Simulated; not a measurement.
# Ba: structure types compared

Aim: relax 2 candidate structures of Ba by the same steps and rank them by energy.

Computed with an electronic-structure code (DFT PBE, scalar-relativistic, plane waves, PAW, unless a step's input says otherwise).

## 1. Starting point

The structure is orthorhombic, space group Cmce (No. 64). The conventional cell has a = 6.860 Å, b = 11.626 Å, c = 6.869 Å, α = 90.00°, β = 90.00°, γ = 90.00°. Ba (site symmetry m) has 7 Ba at 3.71 to 4.25 Å as nearest neighbours.

Coordinates:

```
Ba
1.0
     3.42998   -5.81318    0.00000
     3.42998    5.81318    0.00000
     0.00000    0.00000    6.86908
Ba
4
Direct
  0.15250 0.84750 0.07850
  0.65250 0.34750 0.42150
  0.84750 0.15250 0.92150
  0.34750 0.65250 0.57850
```

This is candidate A: alpha-gallium type (Cmce, No. 64).

## 2. Probe: one point at the start (candidate A)

Contents of input.yaml:

```yaml
crystal:
  lattice:
    - [3.4299790401, -5.8131783904, 0.0]
    - [3.4299790401, 5.8131783904, 0.0]
    - [0.0, 0.0, 6.8690829939]
  atoms:
    - { symbol: Ba, position: [0.1525, 0.8475, 0.0785] }
    - { symbol: Ba, position: [0.6525, 0.3475, 0.4215] }
    - { symbol: Ba, position: [0.8475, 0.1525, 0.9215] }
    - { symbol: Ba, position: [0.3475, 0.6525, 0.5785] }
basis:
  ecutwfc: 420
kpoints:
  mp_grid: { grid: [4, 4, 4] }
hamiltonian:
  xc: pbe
scf:
  occupations: { method: gaussian, width: 0.1 }
  lower_state_search: "off"
output:
  forces: true
  stress: true
  eigenvalues: true
```

Log, shortened:

```text
[...]
SCF converged after 7 iterations
Free energy (F): -23796.127814 eV
[...]
E sigma→0 (E₀):  -23796.098727 eV
Entropy (-TS):   -0.058174 eV (-14.544 meV/atom)
Fermi energy:    5.099080 eV
[...]
--- Forces (eV/Å), atoms counted from 1 ---
  atom   1  Ba     0.00000000    -0.04869770    -0.00696751
  atom   2  Ba     0.00000000    -0.04869770     0.00696751
  atom   3  Ba    -0.00000000     0.04869770     0.00696751
  atom   4  Ba    -0.00000000     0.04869770    -0.00696751
[...]
--- Stress (GPa, compression-positive) ---
       -0.104034       0.000000       0.000000
        0.000000       0.859840       0.000000
        0.000000       0.000000      -0.232485
  P = ⅓ Tr σ = 0.1744 GPa (1.744 kbar)
--- Band table (eV; the first three rows and the last of 21) ---
  k-point 0: bands = ["-24.0227", "-23.9546", "-23.9058", "-23.9020", "-9.5863", "-9.4396", "-9.3788", "-9.3702", "-9.2023", "-9.1679", "-9.0233", "-9.0033", "-8.9810", "-8.9202", "-8.8781", "-8.8606", "2.6392", "4.8477", "4.8967", "4.9679", "5.4213", "5.5002", "5.9115", "6.0130"]
[...]
```

Wall time 12 s (1 thread of an Arm CPU, shared host); peak memory 0.46 GiB.

The probe gives pressure 0.2 GPa, largest force 0.05 eV/Å, gap on this mesh none (metal). By this gap the next run takes a mesh of 8×8×8.

## 3. The relaxation (candidate A)

input.yaml: that of step 2 with these lines changed.

```diff
@@ -13,3 +13,3 @@
 kpoints:
-  mp_grid: { grid: [4, 4, 4] }
+  mp_grid: { grid: [8, 8, 8] }
 hamiltonian:
@@ -18,3 +18,2 @@
   occupations: { method: gaussian, width: 0.1 }
-  lower_state_search: "off"
 output:
@@ -23 +22,6 @@
   eigenvalues: true
+relax:
+  adjacent_minimum: "off"
+  f_tol: 0.01
+  max_steps: 80
+  cell: { stress_tol: 0.05 }
```

Log:

```text
Warning: RAYON_NUM_THREADS=1 ignored (pool sized by the plan → 1); use --threads N
Engine: dft, aarch64-unknown-linux-gnu
Pseudopotentials: kind: paw
Pseudopotential: Ba, paw, valence charge 10, recommended cutoff 420 eV (normal), Ba.paw
Functional definition: PBE
  parameter kappa = 0.804
  parameter beta = 0.06672455060314922
  exchange = pbe_x(kappa = kappa, mu = beta*pi^2/3)
  correlation = pbe_c(beta = beta)
Crystal: 4 atoms, lattice volume = 273.926 Å³
Basis set: ecut = 420 eV, 5375 PW (Γ), exchange–correlation on 96×96×96 points (8 copies of the dense FFT grid, shifted against one another)
Bands: 24, of which v1, the nominal top of the filled ones, is band 20 counted from 1 (19 counted from 0)
Symmetry: 8 space group operations
Space group: Cmce (ITA 64), of the structure as read, at distance tolerance 6.5e-5 Å
k-points: 105 of 512
Non-local potential: Ba, projectors of the file, l = 0: 3, l = 1: 2, l = 2: 2, l = 3: 2
PAW form: soft (Blöchl's): semilocal exchange-correlation on the pseudo side does not see the compensation charge
PAW one-centre angular grid: Ba, 194 points (default); XC on 64 Gauss nodes
Initial density: superposition of atomic densities (neutral atoms: chi_scale 0, normalization atom), corrected by the library's trained network
Initial wavefunctions: pseudopotential atomic-orbital guess
Functional: x = pbe(κ = 0.804, μ = 0.2195149727645171), c = pbe(β = 0.06672455060314922)
SCF iter   1: F=—  HF=-23796.135639 eV  |F-HF|=—  |Δ(HF+E_count)|=         —  Δρ=1.82e-3  dr2=3.34e-2  ethr=1.77e-3  ⟨swp⟩=10.2  Hψ=15792  notcnv=0
preconditioner: auto → Kerker (q_TF=auto, 1.980 Å⁻¹)  [metal: Δε(μ)=0.006 eV  Ē_g=1.061 eV  σ=0.100 eV  W_gap=0.03  n_scr=28 (ndim 8)  ℏωp=6.3 eV  f_vac=0.000  D(μ)=10.20/eV (n_scr^D=74)]
SCF iter   2: F=—  HF=-23796.131753 eV  |F-HF|=—  |Δ(HF+E_count)|=   3.89e-3  Δρ=1.22e-3  dr2=1.53e-2  ethr=8.35e-5  ⟨swp⟩=2.1  Hψ=4465  notcnv=0
SCF iter   3: F=—  HF=-23796.130545 eV  |F-HF|=—  |Δ(HF+E_count)|=   1.21e-3  Δρ=2.88e-4  dr2=5.00e-4  ethr=3.83e-5  ⟨swp⟩=2.9  Hψ=4368  notcnv=0
SCF iter   4: F=—  HF=-23796.130556 eV  |F-HF|=—  |Δ(HF+E_count)|=   1.06e-5  Δρ=1.00e-4  dr2=8.01e-5  ethr=1.25e-6  ⟨swp⟩=2.5  Hψ=3569  notcnv=0
SCF iter   5: F=—  HF=-23796.130555 eV  |F-HF|=—  |Δ(HF+E_count)|=   1.08e-6  Δρ=2.50e-5  dr2=2.39e-6  ethr=2.00e-7  ⟨swp⟩=2.0  Hψ=2980  notcnv=0
SCF iter   6: F=—  HF=-23796.130556 eV  |F-HF|=—  |Δ(HF+E_count)|=   1.51e-6  Δρ=6.91e-6  dr2=2.29e-7  ethr=5.99e-9  ⟨swp⟩=3.0  Hψ=5073  notcnv=0
SCF iter   7: F=-23796.130556 eV  HF=-23796.130556 eV  |F-HF|=1.70e-9  |Δ(HF+E_count)|=   1.59e-7  Δρ=1.50e-6  dr2=1.66e-8  ethr=2.50e-10  ⟨swp⟩=8.8  Hψ=13550  notcnv=0
SCF 1 converged in 7 iterations: F = -23796.130556 eV  dr2 = 1.66e-8
relax step   1: F+E_penalty+E_count = -23796.13055640 eV  Δ(F+E_penalty+E_count) = +0.000e0 eV  max|allowed force component| = 4.551e-2 eV/Å  Δτ_max = 0.0000 Å  P = +0.171 GPa  Ω = 273.926 Å³  (7 SCF iters, dr2 threshold 1.00e-7 eV, accepted)
Crystal: 4 atoms, lattice volume = 275.508 Å³
Basis set: ecut = 420 eV, 5403 PW (Γ), exchange–correlation on 96×96×96 points (8 copies of the dense FFT grid, shifted against one another)
Initial density: handed on by an earlier stage of this run
Initial wavefunctions: those handed on with the density
iter 1 solved again at ethr=7.66e-6 eV; its pass at ethr=3.10e-3 eV (dr2=3.07e-3 eV) is discarded
SCF iter   1: F=—  HF=-23796.171995 eV  |F-HF|=—  |Δ(HF+E_count)|=         —  Δρ=6.08e-4  dr2=3.24e-3  ethr=7.66e-6  ⟨swp⟩=2.6  Hψ=18019  notcnv=0
preconditioner: auto → Kerker (q_TF=auto, 1.978 Å⁻¹)  [metal: Δε(μ)=0.000 eV  Ē_g=1.063 eV  σ=0.100 eV  W_gap=0.00  n_scr=28 (ndim 8)  ℏωp=6.3 eV  f_vac=0.000  D(μ)=10.35/eV (n_scr^D=82)]
SCF iter   2: F=—  HF=-23796.171695 eV  |F-HF|=—  |Δ(HF+E_count)|=   3.00e-4  Δρ=3.74e-4  dr2=1.49e-3  ethr=7.66e-6  ⟨swp⟩=1.0  Hψ=2520  notcnv=0
SCF iter   3: F=—  HF=-23796.171564 eV  |F-HF|=—  |Δ(HF+E_count)|=   1.31e-4  Δρ=1.09e-4  dr2=6.54e-5  ethr=3.72e-6  ⟨swp⟩=2.1  Hψ=4234  notcnv=0
SCF iter   4: F=—  HF=-23796.171539 eV  |F-HF|=—  |Δ(HF+E_count)|=   2.51e-5  Δρ=4.59e-5  dr2=2.32e-5  ethr=1.64e-7  ⟨swp⟩=2.0  Hψ=4279  notcnv=0
SCF iter   5: F=—  HF=-23796.171536 eV  |F-HF|=—  |Δ(HF+E_count)|=   2.50e-6  Δρ=1.48e-5  dr2=2.47e-6  ethr=5.80e-8  ⟨swp⟩=2.5  Hψ=3791  notcnv=0
SCF iter   6: F=-23796.171536 eV  HF=-23796.171536 eV  |F-HF|=6.77e-10  |Δ(HF+E_count)|=   2.40e-7  Δρ=2.54e-6  dr2=5.56e-8  ethr=1.00e-9  ⟨swp⟩=6.2  Hψ=15658  notcnv=0
SCF 2 converged in 6 iterations: F = -23796.171536 eV  dr2 = 5.56e-8
relax step   2: F+E_penalty+E_count = -23796.17153577 eV  Δ(F+E_penalty+E_count) = -4.098e-2 eV  max|allowed force component| = 6.596e-2 eV/Å  Δτ_max = 0.0267 Å  P = +0.194 GPa  Ω = 275.508 Å³  energy of the carried Pulay correction = -1.124e-5 eV  (6 SCF iters, dr2 threshold 4.00e-7 eV, accepted)
Crystal: 4 atoms, lattice volume = 279.798 Å³
Basis set: ecut = 420 eV, 5441 PW (Γ), exchange–correlation on 96×96×96 points (8 copies of the dense FFT grid, shifted against one another)
iter 1 solved again at ethr=3.75e-5 eV; its pass at ethr=3.10e-3 eV (dr2=1.50e-2 eV) is discarded
SCF iter   1: F=—  HF=-23796.316799 eV  |F-HF|=—  |Δ(HF+E_count)|=         —  Δρ=1.39e-3  dr2=1.58e-2  ethr=3.75e-5  ⟨swp⟩=2.5  Hψ=21372  notcnv=0
preconditioner: auto → Kerker (q_TF=auto, 1.973 Å⁻¹)  [metal: Δε(μ)=0.005 eV  Ē_g=1.058 eV  σ=0.100 eV  W_gap=0.03  n_scr=28 (ndim 8)  ℏωp=6.3 eV  f_vac=0.000  D(μ)=10.79/eV (n_scr^D=78)]
SCF iter   2: F=—  HF=-23796.315661 eV  |F-HF|=—  |Δ(HF+E_count)|=   1.14e-3  Δρ=8.71e-4  dr2=7.75e-3  ethr=3.75e-5  ⟨swp⟩=1.0  Hψ=2521  notcnv=0
SCF iter   3: F=—  HF=-23796.315507 eV  |F-HF|=—  |Δ(HF+E_count)|=   1.54e-4  Δρ=3.41e-4  dr2=8.48e-4  ethr=1.94e-5  ⟨swp⟩=2.0  Hψ=4252  notcnv=0
SCF iter   4: F=—  HF=-23796.315327 eV  |F-HF|=—  |Δ(HF+E_count)|=   1.80e-4  Δρ=9.73e-5  dr2=7.88e-5  ethr=2.12e-6  ⟨swp⟩=2.0  Hψ=4236  notcnv=0
SCF iter   5: F=—  HF=-23796.315330 eV  |F-HF|=—  |Δ(HF+E_count)|=   3.04e-6  Δρ=3.74e-5  dr2=1.55e-5  ethr=1.97e-7  ⟨swp⟩=1.3  Hψ=2973  notcnv=0
SCF iter   6: F=—  HF=-23796.315330 eV  |F-HF|=—  |Δ(HF+E_count)|=   8.61e-7  Δρ=1.00e-5  dr2=1.23e-6  ethr=3.89e-8  ⟨swp⟩=2.2  Hψ=4573  notcnv=0
SCF iter   7: F=-23796.315329 eV  HF=-23796.315330 eV  |F-HF|=5.27e-8  |Δ(HF+E_count)|=   1.14e-7  Δρ=3.26e-6  dr2=1.09e-7  ethr=1.00e-9  ⟨swp⟩=10.2  Hψ=16571  notcnv=0
SCF 3 converged in 7 iterations: F = -23796.315329 eV  dr2 = 1.09e-7
relax step   3: F+E_penalty+E_count = -23796.31532946 eV  Δ(F+E_penalty+E_count) = -1.438e-1 eV  max|allowed force component| = 1.654e-1 eV/Å  Δτ_max = 0.0677 Å  P = +0.203 GPa  Ω = 279.798 Å³  energy of the carried Pulay correction = -4.139e-5 eV  (7 SCF iters, dr2 threshold 4.00e-7 eV, accepted)
[... from here on, the SCF cycles and remarks between the steps are left out ...]
relax step   4: F+E_penalty+E_count = -23796.56046382 eV  Δ(F+E_penalty+E_count) = -2.451e-1 eV  max|allowed force component| = 1.921e-1 eV/Å  Δτ_max = 0.1218 Å  P = +0.185 GPa  Ω = 276.609 Å³  energy of the carried Pulay correction = -1.902e-5 eV  (6 SCF iters, dr2 threshold 4.00e-7 eV, accepted)
relax step   5: F+E_penalty+E_count = -23796.91767353 eV  Δ(F+E_penalty+E_count) = -3.572e-1 eV  max|allowed force component| = 1.719e-1 eV/Å  Δτ_max = 0.1510 Å  P = +0.058 GPa  Ω = 273.207 Å³  energy of the carried Pulay correction = +5.132e-6 eV  (8 SCF iters, dr2 threshold 4.00e-7 eV, accepted)
relax step   6: F+E_penalty+E_count = -23797.17678109 eV  Δ(F+E_penalty+E_count) = -2.591e-1 eV  max|allowed force component| = 1.243e-1 eV/Å  Δτ_max = 0.0951 Å  P = +0.024 GPa  Ω = 267.377 Å³  energy of the carried Pulay correction = +4.722e-5 eV  (7 SCF iters, dr2 threshold 4.00e-7 eV, accepted)
relax step   7: F+E_penalty+E_count = -23797.38270383 eV  Δ(F+E_penalty+E_count) = -2.059e-1 eV  max|allowed force component| = 1.001e-1 eV/Å  Δτ_max = 0.1160 Å  P = -0.088 GPa  Ω = 257.499 Å³  energy of the carried Pulay correction = +1.206e-4 eV  (10 SCF iters, dr2 threshold 4.00e-7 eV, accepted)
relax step   8: F+E_penalty+E_count = -23797.46140665 eV  Δ(F+E_penalty+E_count) = -7.870e-2 eV  max|allowed force component| = 4.657e-2 eV/Å  Δτ_max = 0.0200 Å  P = +0.041 GPa  Ω = 249.336 Å³  energy of the carried Pulay correction = +1.834e-4 eV  (7 SCF iters, dr2 threshold 4.00e-7 eV, accepted)
relax step   9: F+E_penalty+E_count = -23797.54188523 eV  Δ(F+E_penalty+E_count) = -8.048e-2 eV  max|allowed force component| = 2.946e-2 eV/Å  Δτ_max = 0.0099 Å  P = +0.087 GPa  Ω = 246.782 Å³  energy of the carried Pulay correction = +2.035e-4 eV  (6 SCF iters, dr2 threshold 4.00e-7 eV, accepted)
relax step  10: F+E_penalty+E_count = -23797.60358874 eV  Δ(F+E_penalty+E_count) = -6.170e-2 eV  max|allowed force component| = 3.920e-2 eV/Å  Δτ_max = 0.0331 Å  P = +0.186 GPa  Ω = 243.156 Å³  energy of the carried Pulay correction = +2.323e-4 eV  (6 SCF iters, dr2 threshold 4.00e-7 eV, accepted)
relax step  11: F+E_penalty+E_count = -23797.67067266 eV  Δ(F+E_penalty+E_count) = -6.708e-2 eV  max|allowed force component| = 1.085e-2 eV/Å  Δτ_max = 0.0229 Å  P = +0.132 GPa  Ω = 245.199 Å³  energy of the carried Pulay correction = +2.160e-4 eV  (6 SCF iters, dr2 threshold 4.00e-7 eV, accepted)
relax step  12: F+E_penalty+E_count = -23797.66022829 eV  Δ(F+E_penalty+E_count) = +1.044e-2 eV  max|allowed force component| = 1.915e-2 eV/Å  Δτ_max = 0.0362 Å  P = +0.094 GPa  Ω = 243.738 Å³  energy of the carried Pulay correction = +2.276e-4 eV  (8 SCF iters, dr2 threshold 4.00e-7 eV, rejected (line search))
relax step  13: F+E_penalty+E_count = -23797.68128688 eV  Δ(F+E_penalty+E_count) = -1.061e-2 eV  max|allowed force component| = 2.262e-3 eV/Å  Δτ_max = 0.0119 Å  P = +0.041 GPa  Ω = 246.957 Å³  energy of the carried Pulay correction = +2.021e-4 eV  (10 SCF iters, accepted)
relax step  14: F+E_penalty+E_count = -23797.68172217 eV  Δ(F+E_penalty+E_count) = -4.353e-4 eV  max|allowed force component| = 5.437e-4 eV/Å  Δτ_max = 0.0033 Å  P = +0.012 GPa  Ω = 247.780 Å³  energy of the carried Pulay correction = +1.956e-4 eV  (5 SCF iters, dr2 threshold 3.13e-8 eV, accepted)
relax step  15: F+E_penalty+E_count = -23797.72302649 eV  Δ(F+E_penalty+E_count) = -4.130e-2 eV  max|allowed force component| = 1.762e-3 eV/Å  Δτ_max = 0.0000 Å  P = +0.208 GPa  Ω = 247.780 Å³  stress off target by 5.22e-1 GPa  SCF on the basis re-selected at this cell (its energy is not comparable with the rows above)  (7 SCF iters)
relax step  16: F+E_penalty+E_count = -23797.72969250 eV  Δ(F+E_penalty+E_count) = -6.666e-3 eV  max|allowed force component| = 1.233e-2 eV/Å  Δτ_max = 0.0183 Å  P = +0.099 GPa  Ω = 250.895 Å³  energy of the carried Pulay correction = -2.647e-5 eV  (5 SCF iters, dr2 threshold 4.00e-7 eV, accepted)
relax step  17: F+E_penalty+E_count = -23797.73113706 eV  Δ(F+E_penalty+E_count) = -1.445e-3 eV  max|allowed force component| = 2.302e-3 eV/Å  Δτ_max = 0.0155 Å  P = +0.016 GPa  Ω = 253.661 Å³  energy of the carried Pulay correction = -4.967e-5 eV  (5 SCF iters, dr2 threshold 4.05e-8 eV, accepted)
Basis set: ecut = 420 eV, 4979 PW (Γ), exchange–correlation on 120×120×60 points (8 copies of the dense FFT grid, shifted against one another)
iter 1 solved again at ethr=2.38e-7 eV; its pass at ethr=3.10e-3 eV (dr2=9.51e-5 eV) is discarded
SCF iter   1: F=—  HF=-23797.731188 eV  |F-HF|=—  |Δ(HF+E_count)|=         —  Δρ=6.11e-6  dr2=2.10e-8  ethr=2.38e-7  ⟨swp⟩=4.4  Hψ=22413  notcnv=0
eigensolver tolerance schedule: the retry pair's looser diagonalisation over-reported the residual by 4520.69 of it (diagonalisation noise at 0.53 of the residual, at the tolerance the schedule requests for it); recorded, not acted on — ethr = c·dr2/N_el stays at c = 1.0e-1
preconditioner: auto → Kerker (q_TF=auto, 2.005 Å⁻¹)  [metal: Δε(μ)=0.007 eV  Ē_g=1.243 eV  σ=0.100 eV  W_gap=0.04  n_scr=32 (ndim 8)  ℏωp=6.6 eV  f_vac=0.000  D(μ)=5.37/eV (n_scr^D=32)]
SCF iter   2: F=—  HF=-23797.731186 eV  |F-HF|=—  |Δ(HF+E_count)|=   2.13e-6  Δρ=3.31e-6  dr2=1.37e-8  ethr=5.26e-11  ⟨swp⟩=3.6  Hψ=6251  notcnv=0
SCF iter   3: F=—  HF=-23797.731186 eV  |F-HF|=—  |Δ(HF+E_count)|=   6.03e-8  Δρ=4.08e-7  dr2=8.56e-10  ethr=3.42e-11  ⟨swp⟩=2.2  Hψ=4165  notcnv=0
SCF iter   4: F=—  HF=-23797.731186 eV  |F-HF|=—  |Δ(HF+E_count)|=  2.44e-10  Δρ=2.23e-7  dr2=2.45e-10  ethr=2.14e-12  ⟨swp⟩=1.3  Hψ=2582  notcnv=0
SCF iter   5: F=-23797.731186 eV  HF=-23797.731186 eV  |F-HF|=1.09e-11  |Δ(HF+E_count)|=  1.20e-10  Δρ=2.44e-8  dr2=2.60e-12  ethr=1.00e-12  ⟨swp⟩=4.4  Hψ=10931  notcnv=0
SCF 18 converged in 5 iterations: F = -23797.731186 eV  dr2 = 2.60e-12
relax step  18: F+E_penalty+E_count = -23797.73118573 eV  Δ(F+E_penalty+E_count) = -4.867e-5 eV  max|allowed force component| = 2.264e-3 eV/Å  Δτ_max = 0.0000 Å  P = +0.016 GPa  Ω = 253.661 Å³  stress off target by 2.89e-2 GPa  SCF on the basis re-selected at this cell (its energy is not comparable with the rows above)  (5 SCF iters)
basis re-selected at this cell: Δ(F+E_penalty+E_count) = -4.867e-5 eV, ΔP = -0.000 GPa vs the last step (what re-selecting the basis moved, of the pressure what is left beyond the Pulay correction that the steps carried, after the strain that the cell walked since its last selection, with what the two solves' SCF thresholds leave and, on support functions, any second-order correction that the steps lacked; it is no measure of the basis error at this ecutwfc). The dense FFT grid was sized anew with the basis: this SCF ran on 60×60×30 points, the steps before it on 60×60×32, so part of this shift can come from that change (see relax.cell in the input reference). This SCF's stress stands 2.89e-2 GPa from its target on what of the cell is left free (relax.cell.stress_tol is 5.00e-2 GPa) and its largest allowed force component is 2.26e-3 eV/Å (relax.f_tol is 1.00e-2 eV/Å): within both
SCF converged after 5 iterations
Free energy (F): -23797.731186 eV
Harris-Foulkes:  -23797.731186 eV  (|F-HF|=1.09e-11)
Internal energy: -23797.704318 eV  (E = F + TS)
E sigma→0 (E₀):  -23797.717752 eV
Entropy (-TS):   -0.026868 eV (-6.717 meV/atom)
Fermi energy:    5.768400 eV
--- Per-component energies (eV) ---
  E_band       = -344.834956
  E_kinetic    = 665.761489
  E_local      = -1538.440642  (includes V_loc(G=0)·N_el)
  E_nonlocal   = 228.434118
  E_hartree    = 488.409328
  E_xc         = -666.048371
  E_vxc        = -534.342267  (∫ρ·V_xc dr)
  E_paw        = -20903.319866  (= ΣΔE_a)
  E_vpaw       = -143.066316  (= ΣTr[D̂ρ^β])
  E_aug_tail   = -0.000007  (compensation charges beyond the density's cutoff)
  E_ewald      = -2072.500366
  E_smearing   = -0.026868  (= −TS)
  E_closure    = 0.000000  (closes the sum)
  Σ components = -23797.731186   (vs F -23797.731186, Δ=0.00e0)
--- Forces (eV/Å), atoms counted from 1 ---
  atom   1  Ba     0.00000000    -0.00224963    -0.00226422
  atom   2  Ba     0.00000000    -0.00224963     0.00226422
  atom   3  Ba     0.00000000     0.00224963     0.00226422
  atom   4  Ba     0.00000000     0.00224963    -0.00226422
  max |Σ_I F_I| component: 4.34e-19 eV/Å
--- Stress (GPa, compression-positive) ---
        0.004342       0.000000      -0.000000
       -0.000000       0.028943       0.000000
       -0.000000       0.000000       0.013543
  P = ⅓ Tr σ = 0.0156 GPa (0.156 kbar)
--- Band table (eV; the first three rows and the last of 105) ---
  k-point 0: bands = ["-23.1915", "-23.1461", "-23.1290", "-23.1218", "-8.6499", "-8.5896", "-8.5777", "-8.3564", "-8.3269", "-8.2515", "-8.2327", "-8.1607", "-8.1363", "-8.1301", "-8.0956", "-8.0897", "3.0776", "4.8907", "5.2508", "5.5108", "5.7419", "5.8373", "6.5320", "6.5521"]
  k-point 1: bands = ["-23.1873", "-23.1434", "-23.1295", "-23.1209", "-8.6366", "-8.5684", "-8.5582", "-8.3882", "-8.3305", "-8.2860", "-8.2208", "-8.2049", "-8.1792", "-8.1442", "-8.1060", "-8.0917", "3.2603", "5.1053", "5.4477", "5.7248", "5.7961", "5.8882", "6.3744", "6.6174"]
  k-point 2: bands = ["-23.1761", "-23.1364", "-23.1318", "-23.1192", "-8.6018", "-8.5086", "-8.5034", "-8.4570", "-8.3596", "-8.3478", "-8.3011", "-8.2809", "-8.1964", "-8.1856", "-8.1538", "-8.0949", "3.7626", "5.6795", "5.8675", "5.9358", "6.0171", "6.0192", "6.0872", "6.2505"]
  k-point 104: bands = ["-23.1460", "-23.1460", "-23.1232", "-23.1232", "-8.5358", "-8.5358", "-8.4544", "-8.4544", "-8.3824", "-8.3824", "-8.3590", "-8.3590", "-8.2985", "-8.2985", "-8.1541", "-8.1541", "5.3799", "5.3799", "5.6034", "5.6034", "6.1243", "6.1243", "6.5232", "6.5232"]
--- Relaxed structure (16 steps of the walk, 15 accepted, 2 SCFs on fresh bases) ---
  F+E_penalty+E_count = -23797.73118573 eV   max|allowed force component| = 2.264e-3 eV/Å   (the final SCF, on the basis selected at the relaxed cell)
  cell:  # Å, volume = 253.6610 Å³
    - [3.659480315737517, -7.723585216783215, 9.828613646599716e-33]
    - [3.659480315737517, 7.723585216783215, 9.5484815471569e-33]
    - [1.4513708488157647e-32, -1.655076200229724e-34, 4.487303185978092]
  atoms:
    - { symbol: Ba, position: [0.12978277366030455, 0.8702172263396954, 0.00048532195819721383] }
    - { symbol: Ba, position: [0.6297827736603043, 0.3702172263396954, 0.4995146780418028] }
    - { symbol: Ba, position: [0.8702172263396954, 0.12978277366030455, 0.999514678041803] }
    - { symbol: Ba, position: [0.3702172263396954, 0.6297827736603043, 0.5004853219581974] }
```

Wall time 16 min (1 thread of an Arm CPU, shared host); peak memory 0.8 GiB.

Relaxation path:

| step | energy from step 1 (eV/cell) | largest force component (eV/Å) | pressure (GPa) | volume (Å³) |
| --- | --- | --- | --- | --- |
| 1 | 0.0000 | 0.0455 | 0.17 | 273.93 |
| 2 | -0.0410 | 0.0660 | 0.19 | 275.51 |
| 3 | -0.1848 | 0.1654 | 0.20 | 279.80 |
| 4 | -0.4299 | 0.1921 | 0.18 | 276.61 |
| 5 | -0.7871 | 0.1719 | 0.06 | 273.21 |
| 6 | -1.0462 | 0.1243 | 0.02 | 267.38 |
| 7 | -1.2521 | 0.1001 | -0.09 | 257.50 |
| 8 | -1.3309 | 0.0466 | 0.04 | 249.34 |
| 9 | -1.4113 | 0.0295 | 0.09 | 246.78 |
| 10 | -1.4730 | 0.0392 | 0.19 | 243.16 |
| 11 | -1.5401 | 0.0109 | 0.13 | 245.20 |
| 12 | -1.5297 | 0.0191 | 0.09 | 243.74 |
| 13 | -1.5507 | 0.0023 | 0.04 | 246.96 |
| 14 | -1.5512 | 0.0005 | 0.01 | 247.78 |
| 15 | -1.5925 | 0.0018 | 0.21 | 247.78 |
| 16 | -1.5991 | 0.0123 | 0.10 | 250.89 |
| 17 | -1.6006 | 0.0023 | 0.02 | 253.66 |
| 18 | -1.6006 | 0.0023 | 0.02 | 253.66 |

Step 1 is the start. Steps 15, 18 each repeat the geometry before them on a plane-wave basis chosen anew, so the energy can jump there without any move. The walk judges its steps with a correction for the finite basis (Pulay term) that this column leaves out, so accepted steps can climb here and lower ones be refused.

Lengths and angles in the start's conventional setting:

|  | before | after | change |
| --- | --- | --- | --- |
| a (Å) | 6.860 | 7.319 | +6.7 % |
| b (Å) | 11.626 | 15.447 | +32.9 % |
| c (Å) | 6.869 | 4.487 | -34.7 % |
| volume (Å³/atom) | 68.48 | 63.42 | -7.4 % |
| shortest distance (Å) | 3.706 | 4.010 | +8.2 % |
| space group (0.01 Å) | Cmce | Fmmm | changed |

Forces and stress were held to the start's 8 operations: a distortion of lower symmetry was not tested.

(Continued in part 2 of 3.)
